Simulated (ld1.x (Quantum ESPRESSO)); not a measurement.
# Cs: generating and testing a PAW potential

Do these settings give a usable potential? It is generated, then checked for transferability, scattering, ghosts and hardness.

Method: ld1.x (Quantum ESPRESSO) 7.5, LDA (PW92), scalar-relativistic.

### 1 The design

The settings as typed:

```
element                 : caesium (Cs, Z = 55)
type                    : PAW
frozen core             : [Kr] 4d10
valence charge          : 9
reference configuration : 5s2 5p6 5d0 6s1 6p0
partial waves           : 5s (bound): rcut 2.25, rcutus 2.65 bohr; 6s (bound): rcut 2.25, rcutus 2.65 bohr; 5p (bound): rcut 3.35, rcutus 3.60 bohr; 6p (bound, empty): rcut 3.35, rcutus 3.60 bohr; 5d (bound, empty): rcut 3.65, rcutus 4.60 bohr; 5d channel at 0.3 Ry: rcut 3.65, rcutus 4.60 bohr
local potential         : all-electron potential smoothed inside 2.45 bohr (lloc = -1)
core correction         : Bessel-smoothed model core inside 1.75 bohr
augmentation charge     : BG, radius 2.25 bohr
```

### 2 The generation run

File Cs.in:

```
 &input
   title='Cs', zed=55., rel=1, dft='PW', iswitch=3,
   config='[Xe] 5d0 6s1 6p0',
   nld=3, rlderiv=5.00, eminld=-4.0, emaxld=5.0, deld=0.02
 /
 &inputp
   pseudotype=3, lpaw=.true., tm=.true., lloc=-1, rcloc=2.45,
   nlcc=.true., new_core_ps=.true., rcore=1.75,
   which_augfun='BG', rmatch_augfun=2.25,
   file_pseudopw='Cs.UPF', file_wfcaegen='ae.wfc', file_wfcncgen='nc.wfc', file_beta='beta', file_chi='chi', file_wfcusgen='us.wfc'
 /
6
5S  1  0   2.00   0.00  2.25  2.65  0.0
6S  2  0   1.00   0.00  2.25  2.65  0.0
5P  2  1   6.00   0.00  3.35  3.60  0.0
6P  3  1   0.00   0.00  3.35  3.60  0.0
5D  3  2   0.00   0.00  3.65  4.60  0.0
5D  3  2   0.00   0.30  3.65  4.60  0.0
 &test
   configts(1)='5s2 5p6 5d0 6s1 6p0'
 /
```

Command:

```bash
ld1.x < Cs.in > Cs.out
```

Output in Cs.out (without the banner and most projector matrices):

```text
     Program LD1 v.7.5
     --------------------------- All-electron run ----------------------------

     Cs
     scalar relativistic calculation

     atomic number is 55.00
     dft =PW   lsd =0 sic =0 latt =0  beta=0.20 tr2=1.0E-14
     Exchange-correlation= PW
                           (   1   4   0   0   0   0   0)
     mesh =1251 r(mesh) = 101.25750 a.u. xmin = -7.00 dx = 0.01250
     1 Ry =  13.60569312 eV, c = 137.03599908

     n l     nl                  e(Ry)          e(Ha)          e(eV)
     1 0     1S 1( 2.00)     -2628.4288     -1314.2144    -35761.5963
     2 0     2S 1( 2.00)      -412.3718      -206.1859     -5610.6040
     2 1     2P 1( 6.00)      -370.1137      -185.0568     -5035.6528
     3 0     3S 1( 2.00)       -85.6939       -42.8470     -1165.9251
     3 1     3P 1( 6.00)       -72.0937       -36.0469      -980.8851
     4 0     4S 1( 2.00)       -16.1493        -8.0746      -219.7221
     4 1     4P 1( 6.00)       -11.7955        -5.8978      -160.4862
     3 2     3D 1(10.00)       -52.0760       -26.0380      -708.5295
     5 0     5S 1( 2.00)        -1.9770        -0.9885       -26.8983
     5 1     5P 1( 6.00)        -1.0000        -0.5000       -13.6061
     4 2     4D 1(10.00)        -5.4577        -2.7289       -74.2562
     5 2     5D 1( 0.00)        -0.0351        -0.0176        -0.4779
     6 0     6S 1( 1.00)        -0.1635        -0.0818        -2.2251
     6 1     6P 1( 0.00)        -0.0573        -0.0287        -0.7799

     final scf error:  2.8E-15 reached in  30 iterations

     Etot =  -15561.666360 Ry,   -7780.833180 Ha, -211727.256974 eV

     Ekin =   16392.331452 Ry,    8196.165726 Ha,  223029.031308 eV
     Encl =  -37670.548368 Ry,  -18835.274184 Ha, -512533.920870 eV
     Eh   =    6088.259354 Ry,    3044.129677 Ha,   82834.988429 eV
     Exc  =    -371.708798 Ry,    -185.854399 Ha,   -5057.355842 eV

     normalization and overlap integrals

     s(1S/1S) =  1.000000  <r> =   0.0261  <r2> =    0.0009  r(max) =   0.0169
     s(2S/2S) =  1.000000  <r> =   0.1122  <r2> =    0.0149  r(max) =   0.0947
     s(2P/2P) =  1.000000  <r> =   0.0982  <r2> =    0.0118  r(max) =   0.0765
     s(3S/3S) =  1.000000  <r> =   0.2995  <r2> =    0.1025  r(max) =   0.2739
     s(3P/3P) =  1.000000  <r> =   0.2973  <r2> =    0.1025  r(max) =   0.2672
     s(4S/4S) =  1.000000  <r> =   0.6950  <r2> =    0.5455  r(max) =   0.6409
     s(4P/4P) =  1.000000  <r> =   0.7399  <r2> =    0.6233  r(max) =   0.6738
     s(3D/3D) =  1.000000  <r> =   0.2737  <r2> =    0.0885  r(max) =   0.2215
     s(5S/5S) =  1.000000  <r> =   1.7362  <r2> =    3.4027  r(max) =   1.5375
     s(5P/5P) =  1.000000  <r> =   2.0881  <r2> =    4.9897  r(max) =   1.7641
     s(4D/4D) =  1.000000  <r> =   0.8374  <r2> =    0.8170  r(max) =   0.7172
     s(5D/5D) =  1.000000  <r> =   5.7727  <r2> =   42.8719  r(max) =   3.4648
     s(6S/6S) =  1.000000  <r> =   5.5430  <r2> =   35.0270  r(max) =   4.6770
     s(6P/6P) =  1.000000  <r> =   7.8314  <r2> =   70.1650  r(max) =   6.5546

     ------------------------ End of All-electron run ------------------------

     --------------------- Generating PAW atomic setup --------------------

      Generating local potential from pseudized AE potential:
      Matching radius rcloc =   2.4500

      Local pseudo, rcloc= 2.442 Estimated cut-off energy=     4.18 Ry

      Computing core charge for nlcc:

       r > 1.76 : true rho core
      Core charge pseudized with two Bessel functions
      Integrated core pseudo-charge :   5.67
      Wfc-us  5S rcutus= 2.632  Estimated cut-off energy=     7.80 Ry
      Wfc-us  6S rcutus= 2.632  Estimated cut-off energy=    15.44 Ry
      Wfc-us  5P rcutus= 3.642  Estimated cut-off energy=     6.50 Ry
      Wfc-us  6P rcutus= 3.642  Estimated cut-off energy=    12.19 Ry
      Wfc-us  5D rcutus= 4.562  Estimated cut-off energy=     5.38 Ry
      Wfc-us  5D rcutus= 4.562  Estimated cut-off energy=     8.12 Ry

     Required augmentation: BG   radius:    2.250000
     Message from routine us2paw:
     WARNING: using Bloechl style augmentation functions is not a good idea, as analytical overlap are not implemented in pwscf: use BESSEL or GAUSS instead.
     Message from routine us2paw:
     WARNING: using Bloechl style augmentation functions is not a good idea, as analytical overlap are not implemented in pwscf: use BESSEL or GAUSS instead.
     Message from routine us2paw:
     WARNING: using Bloechl style augmentation functions is not a good idea, as analytical overlap are not implemented in pwscf: use BESSEL or GAUSS instead.
     Message from routine us2paw:
     WARNING: using Bloechl style augmentation functions is not a good idea, as analytical overlap are not implemented in pwscf: use BESSEL or GAUSS instead.
     [... 1 repeated line left out ...]
     WARNING: using Bloechl style augmentation functions is not a good idea, as analytical overlap are not implemented in pwscf: use BESSEL or GAUSS instead.
     [... 1 repeated line left out ...]
     WARNING: using Bloechl style augmentation functions is not a good idea, as analytical overlap are not implemented in pwscf: use BESSEL or GAUSS instead.
     [... 1 repeated line left out ...]
     WARNING: using Bloechl style augmentation functions is not a good idea, as analytical overlap are not implemented in pwscf: use BESSEL or GAUSS instead.
     [... 1 repeated line left out ...]
     WARNING: using Bloechl style augmentation functions is not a good idea, as analytical overlap are not implemented in pwscf: use BESSEL or GAUSS instead.
     [... 1 repeated line left out ...]
     WARNING: using Bloechl style augmentation functions is not a good idea, as analytical overlap are not implemented in pwscf: use BESSEL or GAUSS instead.
     [... 1 repeated line left out ...]
     WARNING: using Bloechl style augmentation functions is not a good idea, as analytical overlap are not implemented in pwscf: use BESSEL or GAUSS instead.
     [... 1 repeated line left out ...]
     WARNING: using Bloechl style augmentation functions is not a good idea, as analytical overlap are not implemented in pwscf: use BESSEL or GAUSS instead.
     [... 1 repeated line left out ...]
     WARNING: using Bloechl style augmentation functions is not a good idea, as analytical overlap are not implemented in pwscf: use BESSEL or GAUSS instead.
     [... 1 repeated line left out ...]
     WARNING: using Bloechl style augmentation functions is not a good idea, as analytical overlap are not implemented in pwscf: use BESSEL or GAUSS instead.
     [... 1 repeated line left out ...]
     WARNING: using Bloechl style augmentation functions is not a good idea, as analytical overlap are not implemented in pwscf: use BESSEL or GAUSS instead.
     [... 1 repeated line left out ...]
     WARNING: using Bloechl style augmentation functions is not a good idea, as analytical overlap are not implemented in pwscf: use BESSEL or GAUSS instead.
     [... 1 repeated line left out ...]
     WARNING: using Bloechl style augmentation functions is not a good idea, as analytical overlap are not implemented in pwscf: use BESSEL or GAUSS instead.
     [... 1 repeated line left out ...]
     WARNING: using Bloechl style augmentation functions is not a good idea, as analytical overlap are not implemented in pwscf: use BESSEL or GAUSS instead.
     [... 1 repeated line left out ...]
     WARNING: using Bloechl style augmentation functions is not a good idea, as analytical overlap are not implemented in pwscf: use BESSEL or GAUSS instead.
     [... 1 repeated line left out ...]
     WARNING: using Bloechl style augmentation functions is not a good idea, as analytical overlap are not implemented in pwscf: use BESSEL or GAUSS instead.
     [... 1 repeated line left out ...]
     WARNING: using Bloechl style augmentation functions is not a good idea, as analytical overlap are not implemented in pwscf: use BESSEL or GAUSS instead.
     [... 1 repeated line left out ...]
     WARNING: using Bloechl style augmentation functions is not a good idea, as analytical overlap are not implemented in pwscf: use BESSEL or GAUSS instead.
     [... 1 repeated line left out ...]
     WARNING: using Bloechl style augmentation functions is not a good idea, as analytical overlap are not implemented in pwscf: use BESSEL or GAUSS instead.
     [... 1 repeated line left out ...]
     WARNING: using Bloechl style augmentation functions is not a good idea, as analytical overlap are not implemented in pwscf: use BESSEL or GAUSS instead.
     [... 1 repeated line left out ...]
     WARNING: using Bloechl style augmentation functions is not a good idea, as analytical overlap are not implemented in pwscf: use BESSEL or GAUSS instead.
     [... 1 repeated line left out ...]
     WARNING: using Bloechl style augmentation functions is not a good idea, as analytical overlap are not implemented in pwscf: use BESSEL or GAUSS instead.
     Gaussians generated with zeta:     5.975309

     Estimated PAW energy = -403.383754 Ryd

     The PAW screened D coefficients
     3.87497     1.45518     0.00000     0.00000     0.00000     0.00000
     1.45518     0.51480     0.00000     0.00000     0.00000     0.00000
     0.00000     0.00000    -0.16574     0.38879     0.00000     0.00000
     0.00000     0.00000     0.38879     0.22593     0.00000     0.00000
     0.00000     0.00000     0.00000     0.00000    -0.00478     0.01551
     0.00000     0.00000     0.00000     0.00000     0.01551     0.03168

     The PAW descreened D coefficients (US)
    -1.05982    -0.65503     0.00000     0.00000     0.00000     0.00000
    -0.65503    -0.34903     0.00000     0.00000     0.00000     0.00000
     0.00000     0.00000     3.41274    -0.92431     0.00000     0.00000
     0.00000     0.00000    -0.92431    -1.21393     0.00000     0.00000
     0.00000     0.00000     0.00000     0.00000     0.89916     0.87390
     0.00000     0.00000     0.00000     0.00000     0.87390     0.85212

     ------------------- End of pseudopotential generation -------------------

     [... the all-electron block is printed once more ...]


     Computing logarithmic derivative in   5.01000
     Computing logarithmic derivative in   5.01000
     Computing the partial wave expansion
     R is outside the sphere for l=    0 j= 0.00
     R is outside the sphere for l=    0 j= 0.00
     R is outside the sphere for l=    1 j= 0.00
     R is outside the sphere for l=    1 j= 0.00
     R is outside the sphere for l=    2 j= 0.00
     R is outside the sphere for l=    2 j= 0.00

     ---------------------- Testing the pseudopotential ----------------------

     Cs
     scalar relativistic calculation

     atomic number is 55.00   valence charge is  9.00
     dft = SLA  PW   NOGX NOGC   lsd =0 sic =0 latt =0  beta=0.20 tr2=1.0E-14
     mesh =1251 r(mesh) = 101.25750 xmin = -7.00 dx = 0.01250

     n l     nl             e AE (Ry)        e PS (Ry)    De AE-PS (Ry)
     1 0     5S   1( 2.00)       -1.97699       -1.97701        0.00002
     2 1     5P   1( 6.00)       -1.00003       -1.00005        0.00002
     3 2     5D   1( 0.00)       -0.03513       -0.03513        0.00001
     2 0     6S   1( 1.00)       -0.16354       -0.16354       -0.00000
     3 1     6P   1( 0.00)       -0.05732       -0.05732       -0.00000

     eps = 9.5E-16  iter = 14

     Etot =  -15561.666360 Ry,   -7780.833180 Ha, -211727.256974 eV
     Etotps =  -403.383751 Ry,    -201.691876 Ha,   -5488.315530 eV

     Ekin =      74.678142 Ry,      37.339071 Ha,    1016.047882 eV
     Encl =    -138.699958 Ry,     -69.349979 Ha,   -1887.109059 eV
     Ehrt =      32.346776 Ry,      16.173388 Ha,     440.100309 eV
     Ecxc =    -371.708712 Ry,    -185.854356 Ha,   -5057.354662 eV
     (Ecc =      -7.274130 Ry,      -3.637065 Ha,     -98.969586 eV)

     ---------------------- End of pseudopotential test ----------------------
```

Wall time 1.5 s (1 thread of Neoverse-V2, shared host). This counts the later configuration tests of the new file too.

All-electron and pseudo partial waves u(r) = r·R(r), from the program's wave files:

```csv
r (bohr),6s AE,6s PS,5d AE,5d PS
0.230,-0.0862,-0.1446,0.0708,0.0005
0.460,0.1067,-0.2654,-0.0987,0.0042
0.690,0.0780,-0.3440,-0.1359,0.0135
0.920,-0.0779,-0.3719,-0.0613,0.0305
1.150,-0.1858,-0.3507,0.0426,0.0559
1.380,-0.2117,-0.2907,0.1388,0.0894
1.610,-0.1749,-0.2060,0.2167,0.1295
1.840,-0.1019,-0.1104,0.2757,0.1739
2.070,-0.0134,-0.0141,0.3187,0.2197
2.300,0.0770,0.0774,0.3489,0.2639
2.530,0.1615,0.1615,0.3695,0.3037
2.760,0.2361,0.2361,0.3828,0.3370
2.990,0.2993,0.2993,0.3907,0.3624
3.220,0.3511,0.3511,0.3947,0.3798
3.450,0.3920,0.3920,0.3960,0.3897
3.680,0.4232,0.4232,0.3952,0.3935
3.910,0.4457,0.4457,0.3929,0.3930
4.140,0.4609,0.4609,0.3896,0.3898
4.370,0.4697,0.4697,0.3855,0.3856
4.600,0.4731,0.4731,0.3808,0.3808
4.830,0.4720,0.4720,0.3755,0.3755
5.060,0.4671,0.4671,0.3698,0.3698
5.290,0.4590,0.4590,0.3637,0.3637
5.520,0.4483,0.4483,0.3571,0.3571
5.750,0.4355,0.4355,0.3502,0.3502
5.980,0.4210,0.4210,0.3429,0.3429
```

### 3 Testing the new file in other configurations

File Cs.test.in:

```
 &input
   title='Cs', zed=55., rel=1, dft='PW', iswitch=2,
   config='[Xe] 5d0 6s1 6p0'
 /
 &test
   file_pseudo='Cs.UPF', nconf=10,
   configts(1)='5s2 5p6 5d0 6s1 6p0',
   configts(2)='5s2 5p6 5d0 6s0 6p0',
   configts(3)='5s2 5p6 5d0 6s0.5 6p0',
   configts(4)='5s2 5p6 5d0 6s0 6p1',
   configts(5)='5s2 5p6 5d1 6s0 6p0',
   configts(6)='5s2 5p6 5d0.5 6s0.5 6p0',
   configts(7)='5s1 5p6 5d0 6s1 6p0',
   configts(8)='5s2 5p5 5d0 6s1 6p0',
   configts(9)='5s2 5p6 5d0 6s1 6p0', lsdts(9)=1,
   configts(10)='5s2 5p6 5d0 6s0.5 6p0', lsdts(10)=1
 /
```

Command:

```bash
ld1.x < Cs.test.in > Cs.test.out
```

Cs.test.out, the pseudopotential blocks:

```text
     ---------------------- Testing the pseudopotential ----------------------

     Cs
     scalar relativistic calculation

     atomic number is 55.00   valence charge is  9.00
     dft =SLA  PW   NOGX NOGC   lsd =0 sic =0 latt =0  beta=0.20 tr2=1.0E-14
     mesh =1251 r(mesh) = 101.25750 xmin = -7.00 dx = 0.01250

     n l     nl             e AE (Ry)        e PS (Ry)    De AE-PS (Ry)
     1 0     5S   1( 2.00)       -1.97699       -1.97701        0.00002
     2 1     5P   1( 6.00)       -1.00003       -1.00005        0.00002
     3 2     5D   1( 0.00)       -0.03513       -0.03513        0.00001
     2 0     6S   1( 1.00)       -0.16354       -0.16354       -0.00000
     3 1     6P   1( 0.00)       -0.05732       -0.05732       -0.00000

     eps = 8.9E-16  iter = 14

     Etot =  -15561.666360 Ry,   -7780.833180 Ha, -211727.256974 eV
     Etotps =  -403.383751 Ry,    -201.691876 Ha,   -5488.315530 eV

     Ekin =      74.678142 Ry,      37.339071 Ha,    1016.047883 eV
     Encl =    -138.699958 Ry,     -69.349979 Ha,   -1887.109059 eV
     Ehrt =      32.346776 Ry,      16.173388 Ha,     440.100309 eV
     Ecxc =    -371.708712 Ry,    -185.854356 Ha,   -5057.354662 eV
     (Ecc =      -7.274130 Ry,      -3.637065 Ha,     -98.969586 eV)

     ---------------------- End of pseudopotential test ----------------------

     ---------------------- Testing the pseudopotential ----------------------

     Cs
     [...]
     n l     nl             e AE (Ry)        e PS (Ry)    De AE-PS (Ry)
     1 0     5S   1( 2.00)       -2.36527       -2.36744        0.00216
     2 1     5P   1( 6.00)       -1.38390       -1.38719        0.00329
     3 2     5D   1( 0.00)       -0.32852       -0.33004        0.00153
     2 0     6S   1( 0.00)       -0.41501       -0.41511        0.00009
     3 1     6P   1( 0.00)       -0.24557       -0.24571        0.00013

     eps = 2.6E-15  iter = 24

     Etot =  -15561.372611 Ry,   -7780.686306 Ha, -211723.260322 eV
     Etotps =  -403.089969 Ry,    -201.544985 Ha,   -5484.318421 eV
     dEtot_ae =       0.293748 Ry
     dEtot_ps =       0.293782 Ry,   Delta E=      -0.000034 Ry

     [...]
     ---------------------- End of pseudopotential test ----------------------

     ---------------------- Testing the pseudopotential ----------------------

     Cs
     [...]
     n l     nl             e AE (Ry)        e PS (Ry)    De AE-PS (Ry)
     1 0     5S   1( 2.00)       -2.15947       -2.15998        0.00051
     2 1     5P   1( 6.00)       -1.18090       -1.18180        0.00090
     3 2     5D   1( 0.00)       -0.17521       -0.17552        0.00031
     2 0     6S   1( 0.50)       -0.29451       -0.29452        0.00001
     3 1     6P   1( 0.00)       -0.16224       -0.16218       -0.00006

     eps = 5.7E-16  iter = 21

     Etot =  -15561.552183 Ry,   -7780.776092 Ha, -211725.703526 eV
     Etotps =  -403.269570 Ry,    -201.634785 Ha,   -5486.762012 eV
     dEtot_ae =       0.114176 Ry
     dEtot_ps =       0.114181 Ry,   Delta E=      -0.000005 Ry

     [...]
     ---------------------- End of pseudopotential test ----------------------
```

7 tests gave no usable energy difference (5s2 5p6 5d0 6s0 6p1; 5s2 5p6 5d1 6s0 6p0; 5s2 5p6 5d0.5 6s0.5 6p0; 5s1 5p6 5d0 6s1 6p0; others); the test run stopped with "negative rho".

Excitation and ionisation energies from 5s2 5p6 5d0 6s1 6p0, with the error of the potential.

| valence configuration | charge | ΔE all-electron (eV) | error AE − PS (meV) |
| --- | --- | --- | --- |
| 5s2 5p6 5d0 6s0 6p0 | +1 | 3.997 | -0.5 |
| 5s2 5p6 5d0 6s0.5 6p0 | +0.5 | 1.553 | -0.1 |

### 4 Logarithmic derivatives

Taken from the files of the generation run. The phase is arctan(r·u′/u) with u = r·R, unwrapped, with energies in Ry. A pole is an energy at which the radial function vanishes at the test radius. The pseudo phase is shifted by a multiple of π to meet the all-electron one at the reference energy. Levels narrower than the energy grid can be missing from the poles. Left out: s, p, where the overlap operator is not positive , so their phases aren't trusted. The last column is the largest difference on the grid between −1 and +1 Ry.

| channel | radius (bohr) | reference (Ry) | poles AE | poles PS | window around the reference with phases within 0.05 rad (Ry) | largest difference near zero (rad) |
| --- | --- | --- | --- | --- | --- | --- |
| d | 5.01 | -0.04 | 0.20, 1.87, 4.65 | -0.58, 0.20, 2.06 | -0.6 to 0.8 | 3.141 |

Phases (rad) along the scan:

```
E (Ry)    d AE    d PS
 -4.00   1.471   4.612
 -3.52   1.464   4.606
 -3.04   1.456   4.597
 -2.56   1.445   4.587
 -2.08   1.431   4.573
 -1.60   1.411   4.552
 -1.12   1.378   4.519
 -0.64   1.309   4.443
 -0.16   0.875   0.876
  0.32  -1.683  -1.683
  0.80  -2.484  -2.446
  1.28  -4.503  -4.471
  1.76  -4.689  -4.661
  2.24  -4.783  -4.737
  2.72  -4.939  -4.799
  3.20  -6.892  -4.888
  3.68  -7.704  -5.169
  4.16  -7.803  -7.157
  4.64  -7.853  -7.649
```

### 5 Plane-wave convergence, by spherical Bessel functions

This step uses the generator's waves and projectors in a separate script. Basis: spherical Bessel functions vanishing at 20 bohr, q² up to the cutoff; potential fixed at the reference.

No cutoffs are read. The overlap operator is not positive in s, p (lowest eigenvalue -0.415), so the test is not defined there. Ghost test: ghost state, bound below the all-electron valence or empty levels of the same l: d at -8.2 eV (s, p not tested).

### 6 Summary of results

```
                                                quantity                                                 value
                                                 cutoffs                                        not determined
                                            bound ghosts                                         d at -8.15 eV
                            largest test error (AE − PS)  -0.5 meV, for 5s2 5p6 5d0 6s0 6p0 (7 tests unsolved)
largest phase difference near zero energy, channels read                                             3.141 rad
         lowest eigenvalue of the overlap (Bessel basis)                                            -0.415 (p)
```

In words: A bound ghost (d) makes it unfit for use: electrons can fall into a state that the atom doesn't have. The overlap operator is not positive definite in s, p, so a plane-wave run would break down once the basis is large enough. The worst unpolarised test, 5s2 5p6 5d0 6s0 6p0, is off by 0.5 meV on 4.0 eV; by total energies transferability rates as very good where solved. Atomic tests can pass in spite of a ghost, since they solve only for the levels asked. The test run broke off, so later configurations gave nothing; the verdict rests on few tests. No cutoffs are read. Of the channels read, d scatters worst near zero energy, by up to 3.14 rad. A step near π is an extra or missing state, not a misfit of shape. The pseudo curves have a pole with no partner nearby in the atom's: d at -0.58 Ry.
